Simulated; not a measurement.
# C2H2AlCl: the cost of one run

Computed with the Python package of the program. Level of theory: MP2/def2-TZVP.

## 1. The structure

Bond lengths: Cl1–Al2 2.226 Å, Al2–C3 1.806 Å, Al2–C4 1.845 Å, C3–C4 1.379 Å, C3–H5 1.115 Å, C4–H6 1.115 Å. Angles: Cl1–Al2–C3 155.7°, Cl1–Al2–C4 159.8°, C3–Al2–C4 44.4°, Al2–C3–C4 69.3°, Al2–C3–H5 144.7°, C4–C3–H5 145.7°, Al2–C4–C3 66.3°, Al2–C4–H6 140.6°, C3–C4–H6 152.4°.

The script holds or builds the structure itself.

## 2. The script

The input, spin_c2h2alcl.py:

```python
'''Gap between spin states of C2H2AlCl at one geometry.'''

import dft

SETTINGS = {
    'basis': 'def2-TZVP',
    'level': 'mp2',
}

geometry_ang = [
    ('Cl', [-1.4343, -2.6643, 0.9593]),
    ('Al', [-0.4505, -0.787, 0.2788]),
    ('C', [0.7848, 0.2028, -0.5909]),
    ('C', [-0.0726, 1.0127, 0.1242]),
    ('H', [1.7057, 0.1632, -1.2189]),
    ('H', [-0.491, 2.0086, 0.4014]),
]
molecule = dft.Crystal.molecule()
for symbol, xyz in geometry_ang:
    molecule = molecule.atom(symbol, xyz)

setup = (
    molecule.calculation()
    .basis(gaussian=SETTINGS['basis'])
    .correlation(SETTINGS['level'])
)
found = {}
for unpaired in [0, 2]:
    report = setup.spin('collinear', total=unpaired).run().report
    s = unpaired / 2
    found[unpaired] = report['free_energy_ev']
    print(f'2S+1 = {unpaired + 1}: E = {found[unpaired]:.5f} eV, <S^2> = {abs(report["mean_field"]["state"]["spin_squared"]):.3f} (pure state {s * (s + 1):.2f})')
lowest = min(found, key=found.get)
for unpaired, e in found.items():
    print(f'multiplicity {unpaired + 1}: {96.485332 * (e - found[lowest]):.1f} kJ/mol above the lowest')
```

## 3. The calls as engine input

The engine receives this input (first run):

```yaml
crystal:
  periodic: [false, false, false]
  atoms:
    - { symbol: Cl, position_ang: [-1.4343, -2.6643, 0.9593] }
    - { symbol: Al, position_ang: [-0.4505, -0.787, 0.2788] }
    - { symbol: C, position_ang: [0.7848, 0.2028, -0.5909] }
    - { symbol: C, position_ang: [-0.0726, 1.0127, 0.1242] }
    - { symbol: H, position_ang: [1.7057, 0.1632, -1.2189] }
    - { symbol: H, position_ang: [-0.491, 2.0086, 0.4014] }
basis:
  gaussian:
    orbitals: def2-TZVP
magnetization:
  spin_polarized: true
  initial_magnetization: 0.0
correlation:
  method: mp2
```

## 4. The run

Started as:

```sh
python spin_c2h2alcl.py
```

**Question.** How long does this script take on 1 thread of Arm Neoverse V1, shared host, and how much memory does it need?

About 36 s, with a peak of 0.37 GiB.
